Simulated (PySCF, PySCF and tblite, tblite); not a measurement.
# C₅H₈FN: a path driven as pyramidal inversion, and NMR exchange, part 2 of 2

PySCF and tblite. Atoms count from 0.

## 10. Shieldings, start: BHandHLYP/pcSseg-1

What the job is given:

```
{"job": {"kind": "nmr", "xc": "BHandHLYP", "basis": "pcSseg-1", "grid": 3, "pop": false}, "charge": 0, "multiplicity": 1}
N      2.036731    -0.112184     0.788701
C      0.752060    -0.721267     0.636311
C      0.338675    -1.275873    -0.704792
C     -0.353091    -0.086176    -0.140446
C     -0.727712     1.276124    -0.601346
C     -1.737870     0.371801     0.060373
F     -2.146067     0.693964     1.326804
H      2.046228     0.510115     1.589900
H      2.279004     0.424962    -0.036881
H      0.475150    -1.288319     1.518448
H      1.003882    -1.119782    -1.541997
H     -0.188391    -2.217596    -0.735549
H     -0.376057     2.122266    -0.026938
H     -0.837350     1.474751    -1.658193
H     -2.569606    -0.044798    -0.496306
```

What it wrote:

```text
coarse grid: 12544 points
cycle   1  E = -349.5147114023  dE =  1.452e+00  |g| = 5.428e-01  |ddm| = 3.443e+00
cycle   2  E = -349.5333354427  dE = -1.862e-02  |g| = 5.289e-01  |ddm| = 7.403e-01
cycle   3  E = -349.5762838748  dE = -4.295e-02  |g| = 5.897e-02  |ddm| = 3.877e-01
cycle   4  E = -349.5768407761  dE = -5.569e-04  |g| = 2.608e-02  |ddm| = 6.043e-02
cycle   5  E = -349.5769906137  dE = -1.498e-04  |g| = 5.838e-03  |ddm| = 2.854e-02
cycle   6  E = -349.5769984741  dE = -7.860e-06  |g| = 9.323e-04  |ddm| = 7.032e-03
final grid: 177224 points
cycle   7  E = -349.6153571809  dE = -1.939e-05  |g| = 3.697e-03  |ddm| = 1.512e-02
cycle   8  E = -349.6153574331  dE = -2.522e-07  |g| = 3.787e-03  |ddm| = 6.553e-03
cycle   9  E = -349.6153601422  dE = -2.709e-06  |g| = 2.977e-04  |ddm| = 2.989e-03
cycle  10  E = -349.6153601557  dE = -1.347e-08  |g| = 1.509e-04  |ddm| = 3.586e-04
cycle  11  E = -349.6153601600  dE = -4.343e-09  |g| = 2.712e-05  |ddm| = 1.573e-04
cycle  12  E = -349.6153601602  dE = -1.660e-10  |g| = 9.310e-06  |ddm| = 3.889e-05
converged SCF energy = -349.6153601602

GIAO shielding tensors (ppm)
atom      isotropic    diamagn.    paramagn.     s11        s22        s33       span
  0 N      227.238     315.534     -88.296    180.483    244.405    256.825     76.342
  1 C      151.747     245.578     -93.831    112.572    143.785    198.885     86.313
  2 C      171.192     251.105     -79.913    147.548    164.214    201.814     54.266
  3 C      166.267     253.264     -86.997    104.077    193.277    201.447     97.370
  4 C      174.721     250.985     -76.264    149.542    163.644    210.978     61.437
  5 C      110.376     244.737    -134.361     56.084     85.634    189.410    133.326
  6 F      415.631     472.952     -57.321    365.167    413.033    468.692    103.526
  7 H       30.567      31.576      -1.009     23.745     27.194     40.763     17.018
  8 H       31.734      32.562      -0.828     24.841     29.838     40.522     15.682
  9 H       29.018      30.433      -1.415     22.414     27.918     36.722     14.308
 10 H       31.461      31.552      -0.090     25.893     29.051     39.441     13.547
 11 H       30.762      30.963      -0.201     24.945     27.302     40.041     15.096
 12 H       30.699      31.028      -0.329     25.670     28.091     38.336     12.665
 13 H       31.085      30.436       0.649     25.371     27.285     40.598     15.228
 14 H       27.241      30.208      -2.966     21.655     27.554     32.515     10.860
```

Wall time 16 s (1 thread of Arm Neoverse V2, shared host); peak memory 0.76 GiB.

In short: HOMO -7.88 eV, LUMO 2.13 eV; dipole 1.74 D.

## 11. Single-point energy, saddle of leg 1: BHandHLYP/pcSseg-1

What the job is given:

```
{"job": {"kind": "sp", "xc": "BHandHLYP", "basis": "pcSseg-1", "grid": 3, "pop": false}, "charge": 0, "multiplicity": 1}
N      1.952435     0.048343     0.801681
C      0.731843    -0.642082     0.656198
C      0.333720    -1.266429    -0.674856
C     -0.375898    -0.066703    -0.147191
C     -0.778945     1.269472    -0.658194
C     -1.772093     0.367536     0.029478
F     -2.201629     0.723083     1.279895
H      2.522966    -0.088461     1.606879
H      2.238990     0.699943     0.101319
H      0.461559    -1.188441     1.552219
H      0.992480    -1.120538    -1.518595
H     -0.184787    -2.213675    -0.678648
H     -0.443869     2.138477    -0.109914
H     -0.887895     1.428585    -1.721665
H     -2.588877    -0.089110    -0.518605
```

What it wrote:

```text
coarse grid: 12544 points
cycle   1  E = -349.5065642790  dE =  1.487e+00  |g| = 5.442e-01  |ddm| = 3.477e+00
cycle   2  E = -349.5242373725  dE = -1.767e-02  |g| = 5.344e-01  |ddm| = 7.218e-01
cycle   3  E = -349.5684706584  dE = -4.423e-02  |g| = 5.486e-02  |ddm| = 3.852e-01
cycle   4  E = -349.5689340471  dE = -4.634e-04  |g| = 2.763e-02  |ddm| = 5.944e-02
cycle   5  E = -349.5691013445  dE = -1.673e-04  |g| = 4.622e-03  |ddm| = 2.820e-02
cycle   6  E = -349.5691061938  dE = -4.849e-06  |g| = 1.028e-03  |ddm| = 6.170e-03
final grid: 177224 points
cycle   7  E = -349.6073511563  dE = -1.942e-05  |g| = 3.729e-03  |ddm| = 1.414e-02
cycle   8  E = -349.6073513242  dE = -1.679e-07  |g| = 3.882e-03  |ddm| = 6.635e-03
cycle   9  E = -349.6073541609  dE = -2.837e-06  |g| = 2.807e-04  |ddm| = 3.045e-03
cycle  10  E = -349.6073541730  dE = -1.216e-08  |g| = 1.553e-04  |ddm| = 3.500e-04
cycle  11  E = -349.6073541776  dE = -4.616e-09  |g| = 2.589e-05  |ddm| = 1.578e-04
cycle  12  E = -349.6073541778  dE = -1.489e-10  |g| = 8.463e-06  |ddm| = 3.294e-05
converged SCF energy = -349.6073541778
```

Run time: 8 s. Hardware: 1 thread of Arm Neoverse V2, shared host; peak memory 0.59 GiB.

Key values: HOMO -7.16 eV, LUMO 2.23 eV; dipole 1.92 D.

## 12. Shieldings, end: BHandHLYP/pcSseg-1

What the job is given:

```
{"job": {"kind": "nmr", "xc": "BHandHLYP", "basis": "pcSseg-1", "grid": 3, "pop": false}, "charge": 0, "multiplicity": 1}
N      1.888982     0.170727     0.943569
C      0.698321    -0.588880     0.729117
C      0.368001    -1.241741    -0.610630
C     -0.375296    -0.046982    -0.130312
C     -0.777132     1.281743    -0.661513
C     -1.783095     0.370246    -0.006228
F     -2.267871     0.722722     1.221360
H      2.673024    -0.435229     1.160274
H      2.119114     0.719955     0.122845
H      0.403013    -1.125664     1.624301
H      1.061813    -1.103530    -1.428895
H     -0.134852    -2.197447    -0.618759
H     -0.469913     2.153557    -0.102345
H     -0.848313     1.434309    -1.728980
H     -2.566692    -0.105504    -0.585648
```

What it wrote:

```text
coarse grid: 12544 points
cycle   1  E = -349.5140585312  dE =  1.458e+00  |g| = 5.449e-01  |ddm| = 3.431e+00
cycle   2  E = -349.5332995072  dE = -1.924e-02  |g| = 5.290e-01  |ddm| = 7.443e-01
cycle   3  E = -349.5763492845  dE = -4.305e-02  |g| = 5.876e-02  |ddm| = 3.810e-01
cycle   4  E = -349.5768923198  dE = -5.430e-04  |g| = 2.542e-02  |ddm| = 5.906e-02
cycle   5  E = -349.5770303324  dE = -1.380e-04  |g| = 6.036e-03  |ddm| = 2.815e-02
cycle   6  E = -349.5770385551  dE = -8.223e-06  |g| = 9.711e-04  |ddm| = 6.766e-03
final grid: 177224 points
cycle   7  E = -349.6150635885  dE = -1.936e-05  |g| = 3.744e-03  |ddm| = 1.394e-02
cycle   8  E = -349.6150637790  dE = -1.906e-07  |g| = 3.877e-03  |ddm| = 6.571e-03
cycle   9  E = -349.6150666547  dE = -2.876e-06  |g| = 2.952e-04  |ddm| = 3.001e-03
cycle  10  E = -349.6150666682  dE = -1.343e-08  |g| = 1.514e-04  |ddm| = 3.564e-04
cycle  11  E = -349.6150666725  dE = -4.357e-09  |g| = 2.554e-05  |ddm| = 1.521e-04
cycle  12  E = -349.6150666727  dE = -1.424e-10  |g| = 8.665e-06  |ddm| = 3.339e-05
converged SCF energy = -349.6150666727

GIAO shielding tensors (ppm)
atom      isotropic    diamagn.    paramagn.     s11        s22        s33       span
  0 N      223.587     314.178     -90.591    181.076    238.581    251.103     70.026
  1 C      152.537     245.404     -92.868    115.634    141.929    200.047     84.413
  2 C      166.881     251.871     -84.990    138.462    159.818    202.363     63.901
  3 C      168.392     251.266     -82.875    107.928    197.609    199.638     91.710
  4 C      175.137     251.007     -75.870    150.501    164.136    210.774     60.273
  5 C      111.201     244.017    -132.816     56.171     85.377    192.055    135.884
  6 F      417.570     472.004     -54.434    369.726    413.129    469.853    100.127
  7 H       30.512      29.729       0.782     22.904     27.504     41.127     18.223
  8 H       31.600      32.405      -0.805     23.902     30.940     39.958     16.056
  9 H       29.026      30.432      -1.405     22.795     27.681     36.603     13.809
 10 H       31.775      31.896      -0.121     26.036     29.560     39.730     13.693
 11 H       30.999      31.456      -0.456     25.136     27.836     40.026     14.890
 12 H       30.418      30.334       0.084     25.259     27.839     38.157     12.899
 13 H       31.046      30.244       0.803     25.486     27.121     40.533     15.047
 14 H       27.254      29.925      -2.671     21.565     27.622     32.574     11.009
```

Run time: 16 s. Hardware: 1 thread of Arm Neoverse V2, shared host; peak memory 0.76 GiB.

Key values: HOMO -7.80 eV, LUMO 2.21 eV; dipole 3.01 D.

## 13. Second level: BHandHLYP/pcSseg-1 + D3(BJ)

What the job is given:

```
{"job": {"smiles": "N[C@@H]1C[C@]12C[C@@H]2F", "charge": 0, "mult": 1, "motion": "inversion", "what": "nitrogen", "atoms": [0], "drives": [{"terms": [["t", [8, 1, 7, 0], 0.3333333333333333], ["t", [1, 7, 8, 0], 0.3333333333333333], ["t", [7, 8, 1, 0], 0.3333333333333333]], "neg": true, "n": 8}], "study": "path", "level": {"kind": "nmr", "xc": "BHandHLYP", "basis": "pcSseg-1", "wide": true, "grid": 3}, "fields": [80, 90, 300], "first": 2, "seed": 220, "kind": "pathvar"}, "charge": 0, "multiplicity": 1}
N      2.036731    -0.112184     0.788701
C      0.752060    -0.721267     0.636311
C      0.338675    -1.275873    -0.704792
C     -0.353091    -0.086176    -0.140446
C     -0.727712     1.276124    -0.601346
C     -1.737870     0.371801     0.060373
F     -2.146067     0.693964     1.326804
H      2.046228     0.510115     1.589900
H      2.279004     0.424962    -0.036881
H      0.475150    -1.288319     1.518448
H      1.003882    -1.119782    -1.541997
H     -0.188391    -2.217596    -0.735549
H     -0.376057     2.122266    -0.026938
H     -0.837350     1.474751    -1.658193
H     -2.569606    -0.044798    -0.496306
```

What it wrote:

```text
stationary points (kcal/mol above the start)
  n  kind          group   xTB      DFT    lowest mode
  0  minimum      C1       0.00     0.00     123.2
  1  saddle       C1       4.91     5.10    -724.9
  2  minimum      C1       0.17     0.17     128.9

GFN2-xTB energies: T/K, barrier G, reaction G (kcal/mol), k forward, k back (1/s)
 150.00     3.60     0.15   1.77e+07   2.92e+07
 200.00     3.56     0.15   5.31e+08   7.84e+08
 250.00     3.53     0.16   4.29e+09   5.92e+09
 298.15     3.50     0.16    1.7e+10   2.25e+10
 350.00     3.46     0.17   5.02e+10   6.38e+10
 400.00     3.44     0.17    1.1e+11   1.37e+11
 500.00     3.40     0.17   3.41e+11   4.06e+11

BHandHLYP/pcSseg-1 + D3(BJ) energies: T/K, barrier G, reaction G (kcal/mol), k forward, k back (1/s)
 150.00     3.79     0.15   9.46e+06   1.55e+07
 200.00     3.75     0.15   3.32e+08   4.86e+08
 250.00     3.71     0.16   2.95e+09   4.04e+09
 298.15     3.68     0.16   1.24e+10   1.63e+10
 350.00     3.65     0.16   3.84e+10   4.86e+10
 400.00     3.62     0.17   8.73e+10   1.08e+11
 500.00     3.58     0.17   2.82e+11   3.36e+11
```

It took 91 s on 1 thread of Arm Neoverse V2, shared host; peak memory 0.94 GiB. This counts the runs that the step sums up.

Barriers by level (kcal/mol; entropies in cal/(mol K)). Zero-point and thermal terms come from xTB in every row. ΔG‡ leaves symmetry out; the rate counts one path; effective ΔG‡, where given, is the barrier that would give that rate by Eyring's equation alone:

```csv
level,ΔE‡,with zero-point,ΔH‡,ΔS‡,ΔG‡ (298 K),ΔE of reaction,k at 298 K (1/s),effective ΔG‡
GFN2-xTB,4.91,3.67,3.76,0.9,3.50,0.17,1.7e+10,3.50
BHandHLYP/pcSseg-1 + D3(BJ),5.10,3.86,3.95,0.9,3.68,0.17,1.2e+10,3.68
```

## 14. Outcome

This closing draws on all 2 parts.

| quantity | value |
| --- | --- |
| barrier (BHandHLYP/pcSseg-1 + D3(BJ)) | ΔE‡ 5.1, ΔG‡(298 K) 3.7 kcal/mol |
| barrier (GFN2-xTB) | ΔE‡ 4.9 kcal/mol |
| rate at 298 K | 1.2e+10 s⁻¹ |
| end of the path | 0.2 kcal/mol from the start |

In words: DFT puts the top 5.1 kcal/mol above the start (xTB: 4.9); the rate from the DFT barrier is 1.2e+10 s⁻¹ at 298 K. An error of 1.4 kcal/mol changes that rate tenfold. The moving atom is hydrogen and the barrier is narrow, so tunnelling, which is left out, should speed the exchange.
